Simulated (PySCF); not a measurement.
# UHF/STO-3G run of SrF (SMILES [F][Sr])

Aim: the vertical ionisation energy of SrF at UHF/STO-3G, from 2 runs. 

The results are computed with PySCF 2.14.0.

3 further runs of the same task are left out: 1 that didn't finish, 2 set aside as unsound or not needed. Runs told in other sessions of the task aren't counted.

## 1. The structure to begin with

The species is SrF (2 atoms), meant as a doublet with charge 0. SMILES: `[F][Sr]`. The shape comes from GFN2-xTB, which is rough for such elements, and wasn't checked as a minimum.

Bond lengths: F1–Sr2 1.943 Å.

## 2. A single-point energy at UHF/STO-3G

input.py reads:

```python
from pyscf import gto, scf

molecule = gto.M(
    atom='''
F      0.000000     0.000000     0.000000
Sr     0.000000     0.000000     3.671776
''',
    basis='sto-3g',
    verbose=3,
    unit='bohr',
    max_memory=1860,
    spin=1,
)

mf = scf.UHF(molecule)
mf.conv_tol = 1e-10
mf.kernel()
if not mf.converged:
    mf = mf.newton().run(mf.mo_coeff, mf.mo_occ)

e_final = mf.e_tot
print('Final energy', e_final)
```

Started as:

```
$ OMP_NUM_THREADS=1 python input.py
```

Log:

```text
converged SCF energy = -3197.02878916187  <S^2> = 0.77382023  2S+1 = 2.02368
Final energy -3197.0287891618677
```

Wall time 0.58 s (1 thread of Arm Neoverse V2, shared host); peak memory 0.12 GiB.

## 3. The singlet cation

input.xyz reads:

```xyz
2

F      0.000000     0.000000     0.000000
Sr     0.000000     0.000000     1.943020
```

run.py reads:

```python
from pyscf import gto, scf

system = gto.Mole()
system.atom = 'input.xyz'
system.verbose = 3
system.charge = 1
system.basis = 'sto-3g'
system.max_memory = 1860
system.build()

hf = scf.RHF(system)
hf.conv_tol = 1e-10
hf.kernel()
if not hf.converged:
    hf = hf.newton().run(hf.mo_coeff, hf.mo_occ)

e_final = hf.e_tot
print('Final energy', e_final)
```

Started as:

```
$ OMP_NUM_THREADS=1 python run.py
```

Log:

```text
converged SCF energy = -3196.9698911302
Final energy -3196.9698911301994
```

Run time: 0.74 s. Hardware: 1 thread of Arm Neoverse V2, shared host; peak memory 0.12 GiB.

## 4. Results

At UHF/STO-3G:

```
                                                    quantity           value
                                   doublet SrF: total energy  -3197.02879 Eh
                                  doublet SrF: dipole moment          3.27 D
             doublet SrF: HOMO energy (highest over α and β)        -1.70 eV
              doublet SrF: LUMO energy (lowest over α and β)         6.72 eV
                                           doublet SrF: ⟨S²⟩           0.774
                                singlet cation: total energy  -3196.96989 Eh
                                 singlet cation: HOMO energy       -10.96 eV
                                 singlet cation: LUMO energy        -1.44 eV
                               singlet cation: HOMO–LUMO gap         9.52 eV
vertical ionisation energy (to the singlet cation), in doubt        1.603 eV
```

In words: The vertical ionisation energy comes to 1.60 eV (155 kJ/mol). In a minimal basis such a difference can be off by several eV, whatever the method. Relativity is left out (doublet SrF) although the molecule holds a heavy atom. Relativity is left out (singlet cation) although the molecule holds a heavy atom.
